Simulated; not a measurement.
# H4S2Sn: energy of protonation at one site in Python

Wanted for H4S2Sn: the energy of protonation at one site.

Program: an electronic-structure code, driven from Python. Level of theory: MP2/def2-SVP. These are calculated values, not measurements.

**1. The system**

Bond lengths: S1–Sn2 2.400 Å, Sn2–S3 2.387 Å, S1–H4 1.444 Å, Sn2–H5 1.762 Å, Sn2–H6 1.759 Å, S3–H7 1.407 Å. Angles: S1–Sn2–S3 107.5°, S1–Sn2–H5 109.5°, S1–Sn2–H6 111.0°, S3–Sn2–H5 109.6°, S3–Sn2–H6 109.8°, H5–Sn2–H6 109.4°, Sn2–S1–H4 88.8°, Sn2–S3–H7 94.0°.

The script holds or builds the structure itself.

**2. Script**

pa_h4s2sn.py

```python
# -*- coding: utf-8 -*-
'''Adding a proton to H4S2Sn.'''

import dft as az
from ase import Atoms
import numpy as np

atoms = Atoms(['S', 'Sn', 'S', 'H', 'H', 'H', 'H'], positions=[
    (-1.5339, -1.0268, -0.845),
    (0.0343, 0.4278, 0.2434),
    (1.6836, -0.9457, 1.2878),
    (-2.2437, 0.1402, -1.3125),
    (0.8018, 1.4657, -0.9558),
    (-0.7657, 1.4232, 1.4535),
    (2.0848, -1.5525, 0.083),
])
system = az.Crystal.molecule_from_ase(atoms)

calculation = (
    system.calculation()
    .basis(gaussian='def2-SVP')
    .correlation('MP2')
    .accuracy('medium')
)
symbols = [site.symbol for site in system.cartesian_sites]
start = np.array([site.position_ang for site in system.cartesian_sites], dtype=float)
r = calculation.relax(force_tolerance=0.01).run().report
end = np.array(r['positions_ang'])

# start the new hydrogen opposite the existing bonds
away = sum((end[0] - end[j]) / np.linalg.norm(end[0] - end[j]) for j in [1, 3]) + np.array([0.15, 0.1, -0.2])
proton = end[0] + 1.4 * away / np.linalg.norm(away)
acid = az.Crystal.molecule()
for symbol, place in zip(symbols, end):
    acid = acid.atom(symbol, place.tolist())
acid = acid.atom('H', proton.tolist())
protonated = (
    acid.calculation()
    .basis(gaussian='def2-SVP')
    .correlation('MP2')
    .accuracy('medium')
    .charge(1)
    .relax(force_tolerance=0.01, max_steps=80)
)
after = protonated.run().report
xyz = np.array(after['positions_ang'])
reach = np.linalg.norm(xyz[:-1] - xyz[-1], axis=1)
print(f'base {r["free_energy_ev"]:.5f} eV, protonated {after["free_energy_ev"]:.5f} eV')
print(f'the proton ends {reach.min():.3f} A from {symbols[reach.argmin()]}{reach.argmin()}')
print(f'electronic proton affinity {96.485332 * (r["free_energy_ev"] - after["free_energy_ev"]):.1f} kJ/mol')
```

**3. The calls as engine input**

The package turns the script's settings into the engine's input (first run):

```yaml
crystal:
  periodic: [false, false, false]
  atoms:
    - { symbol: S, position_ang: [-1.5339, -1.0268, -0.845] }
    - { symbol: Sn, position_ang: [0.0343, 0.4278, 0.2434] }
    - { symbol: S, position_ang: [1.6836, -0.9457, 1.2878] }
    - { symbol: H, position_ang: [-2.2437, 0.1402, -1.3125] }
    - { symbol: H, position_ang: [0.8018, 1.4657, -0.9558] }
    - { symbol: H, position_ang: [-0.7657, 1.4232, 1.4535] }
    - { symbol: H, position_ang: [2.0848, -1.5525, 0.083] }
accuracy: medium
basis:
  gaussian:
    orbitals: def2-SVP
correlation:
  method: mp2
relax:
  f_tol: 0.01
```

**4. The run**

The run is started by

```console
$ python pa_h4s2sn.py
```

Standard output:

```text
base -27507.95316 eV, protonated -27516.65172 eV
the proton ends 1.347 A from S0
electronic proton affinity 839.3 kJ/mol
```

Wall time 5 min (1 thread of Arm Neoverse V1, shared host); peak memory 0.31 GiB.

**5. Inputs of later runs**

The engine's inputs for the other runs:

Run 2, against run 1:

```diff
@@ -4,7 +4,8 @@
-    - { symbol: S, position_ang: [-1.5339, -1.0268, -0.845] }
-    - { symbol: Sn, position_ang: [0.0343, 0.4278, 0.2434] }
-    - { symbol: S, position_ang: [1.6836, -0.9457, 1.2878] }
-    - { symbol: H, position_ang: [-2.2437, 0.1402, -1.3125] }
-    - { symbol: H, position_ang: [0.8018, 1.4657, -0.9558] }
-    - { symbol: H, position_ang: [-0.7657, 1.4232, 1.4535] }
-    - { symbol: H, position_ang: [2.0848, -1.5525, 0.083] }
+    - { symbol: S, position_ang: [-2.0615975710818724, -0.4296696437739859, -0.5462837638513933] }
+    - { symbol: Sn, position_ang: [-0.05331160886142982, 0.5709377586456703, 0.3613351571132719] }
+    - { symbol: S, position_ang: [1.5838331925035734, -1.059224046711852, 1.0826984597497742] }
+    - { symbol: H, position_ang: [-1.4704831967768615, -0.7509659081801037, -1.7078848631213601] }
+    - { symbol: H, position_ang: [0.6479538209885344, 1.5689502131807191, -0.8261513759155421] }
+    - { symbol: H, position_ang: [-0.5357799307100471, 1.3948615332994405, 1.7630561011303043] }
+    - { symbol: H, position_ang: [1.9505852939381036, -1.3629899064598872, -0.17236971510505475] }
+    - { symbol: H, position_ang: [-3.4140410365916143, -0.5190938604050206, -0.1957128265506461] }
@@ -14,0 +16 @@
+total_charge: 1.0
@@ -18,0 +21 @@
+  max_steps: 80
```

**6. What the script built**

Run 2 starts from these 8 atoms:

```xyz
8

S    -2.062   -0.430   -0.546
Sn   -0.053    0.571    0.361
S     1.584   -1.059    1.083
H    -1.470   -0.751   -1.708
H     0.648    1.569   -0.826
H    -0.536    1.395    1.763
H     1.951   -1.363   -0.172
H    -3.414   -0.519   -0.196
```

**7. What each run gave**

The 2 runs, in the order started:

```
run             system  energy (eV)  SCF cycles in all  CPU time (s)
  1             H4S2Sn  -27507.9532                400           150
  2  H5S2Sn, charge +1  -27516.6517                366           150
```

Totals carry meaning only in balanced differences at one level of theory.

**8. Path of the relaxation of run 1**

Relaxation path:

| step | E - E(step 1) (eV) | largest force component (eV/Å) |
| --- | --- | --- |
| 1 | 0.0000 | 1.8147 |
| 2 | -0.1644 | 0.8930 |
| 3 | -0.2283 | 0.4867 |
| 4 | -0.2382 | 0.3330 |
| 5 | -0.2250 | 0.3679 |
| 6 | -0.2490 | 0.0142 |
| 7 | -0.2503 | 0.0243 |
| 8 | -0.2515 | 0.1018 |
| 9 | -0.2307 | 0.8248 |
| 10 | -0.2530 | 0.0762 |
| 11 | -0.2523 | 0.1347 |
| 12 | -0.2536 | 0.0187 |
| 13 | -0.2543 | 0.0400 |
| 14 | -0.2544 | 0.1551 |
| 15 | -0.2570 | 0.0342 |
| 16 | -0.2585 | 0.0130 |
| 17 | -0.2582 | 0.2356 |
| 18 | -0.2591 | 0.0173 |
| 19 | -0.2589 | 0.2820 |
| 20 | -0.2591 | 0.0514 |
| 21 | -0.2596 | 0.1528 |
| 22 | -0.2620 | 0.0369 |
| 23 | -0.2632 | 0.0246 |
| 24 | -0.2628 | 0.2629 |
| 25 | -0.2640 | 0.0244 |
| 26 | -0.2636 | 0.2860 |
| 27 | -0.2649 | 0.0205 |
| 28 | -0.2655 | 0.0787 |
| 29 | -0.2648 | 0.2278 |
| 30 | -0.2662 | 0.0361 |
| 31 | -0.2667 | 0.0281 |
| 32 | -0.2670 | 0.0749 |
| 33 | -0.2661 | 0.2735 |
| 34 | -0.2679 | 0.0133 |
| 35 | -0.2682 | 0.0520 |
| 36 | -0.2682 | 0.0893 |
| 37 | -0.2684 | 0.0741 |
| 38 | -0.2687 | 0.0018 |
| 39 | -0.2688 | 0.0105 |
| 40 | -0.2688 | 0.0448 |
| 41 | -0.2688 | 0.0200 |
| 42 | -0.2688 | 0.0005 |

Step 1 is the start. Steps 5, 9, 11, 17, 19, 24, 26, 29 and more were tried and not accepted.

Before: Bond lengths: S1–Sn2 2.400 Å, Sn2–S3 2.387 Å, S1–H4 1.444 Å, Sn2–H5 1.762 Å, Sn2–H6 1.759 Å, S3–H7 1.407 Å. Angles: S1–Sn2–S3 107.5°, S1–Sn2–H5 109.5°, S1–Sn2–H6 111.0°, S3–Sn2–H5 109.6°, S3–Sn2–H6 109.8°, H5–Sn2–H6 109.4°, Sn2–S1–H4 88.8°, Sn2–S3–H7 94.0°.

After: Bond lengths: S1–Sn2 2.420 Å, Sn2–S3 2.420 Å, S1–H4 1.342 Å, Sn2–H5 1.702 Å, Sn2–H6 1.696 Å, S3–H7 1.342 Å. Angles: S1–Sn2–S3 113.2°, S1–Sn2–H5 108.8°, S1–Sn2–H6 105.9°, S3–Sn2–H5 108.9°, S3–Sn2–H6 105.9°, H5–Sn2–H6 114.1°, Sn2–S1–H4 93.3°, Sn2–S3–H7 93.4°.

**9. The relaxation of run 2, step by step**

Step by step:

```
step  E - E(step 1) (eV)  largest force component (eV/Å)
   1              0.0000                          2.5780
   2             -0.8121                          1.1141
   3             -1.2175                          1.2782
   4             -1.4834                          0.9436
   5             -1.5818                          0.9681
   6             -1.6290                          0.6118
   7             -1.5827                          0.9619
   8             -1.6460                          0.2096
   9             -1.6532                          0.1083
  10             -1.6578                          0.0449
  11             -1.6586                          0.1459
  12             -1.6593                          0.0936
  13             -1.6612                          0.0310
  14             -1.6532                          0.6079
  15             -1.6598                          0.1614
  16             -1.6620                          0.0164
  17             -1.6627                          0.1759
  18             -1.6627                          0.1618
  19             -1.6647                          0.0208
  20             -1.6652                          0.0214
  21             -1.6655                          0.0881
  22             -1.6658                          0.0562
  23             -1.6662                          0.0065
  24             -1.6664                          0.0413
  25             -1.6663                          0.0979
  26             -1.6665                          0.0198
  27             -1.6666                          0.0459
  28             -1.6667                          0.0365
  29             -1.6666                          0.0728
  30             -1.6668                          0.0196
  31             -1.6667                          0.0191
  32             -1.6667                          0.0172
  33             -1.6668                          0.0057
  34             -1.6669                          0.0270
  35             -1.6669                          0.0126
  36             -1.6669                          0.0120
  37             -1.6669                          0.0033
  38             -1.6669                          0.0067
```

Step 1 is the start. Steps 7, 14, 15, 25, 29, 31, 32, 36 were tried and not accepted.

Before: Bond lengths: S1–Sn2 2.420 Å, Sn2–S3 2.420 Å, S1–H4 1.342 Å, Sn2–H5 1.702 Å, Sn2–H6 1.696 Å, S3–H7 1.342 Å, S1–H8 1.400 Å. Angles: S1–Sn2–S3 113.2°, S1–Sn2–H5 108.8°, S1–Sn2–H6 105.9°, S3–Sn2–H5 108.9°, S3–Sn2–H6 105.9°, H5–Sn2–H6 114.1°, Sn2–S1–H4 93.3°, Sn2–S1–H8 137.2°, H4–S1–H8 128.8°, Sn2–S3–H7 93.4°.

After: Bond lengths: S1–Sn2 2.710 Å, Sn2–S3 2.361 Å, S1–H4 1.346 Å, Sn2–H5 1.685 Å, Sn2–H6 1.680 Å, S3–H7 1.345 Å, S1–H8 1.347 Å. Angles: S1–Sn2–S3 101.7°, S1–Sn2–H5 98.9°, S1–Sn2–H6 94.9°, S3–Sn2–H5 117.2°, S3–Sn2–H6 114.6°, H5–Sn2–H6 121.8°, Sn2–S1–H4 98.5°, Sn2–S1–H8 100.3°, H4–S1–H8 94.3°, Sn2–S3–H7 93.3°.

**10. Summary of results**

| quantity | value |
| --- | --- |
| electronic proton affinity | 839.3 kJ/mol |
| runs compared | 2 |
| moves of the relaxation of run 1 | 32 |
| energy gained in run 1 | 0.269 eV |
| last largest force component of run 1 | 0.0005 eV/Å |
| moves of the relaxation of run 2 | 29 |
| energy gained in run 2 | 1.667 eV |
| last largest force component of run 2 | 0.0067 eV/Å |

**Reading.** Run 1: The relaxation took 32 moves; the largest shift is 1.244 Å, of atom 4 (H). So large a move can change the bonding: the results belong to the relaxed structure. Run 2: The relaxation took 29 moves; the largest shift is 1.313 Å, of atom 8 (H). So large a move can change the bonding: the results belong to the relaxed structure. Reading the output:
- The proton is put on one chosen atom, which needn't be the most basic site, so the molecule's proton affinity can be higher; the ends are stationary points, not checked by frequencies, and zero-point and thermal terms count only where printed.
- def2 sets replace the cores of elements past krypton by effective core potentials.
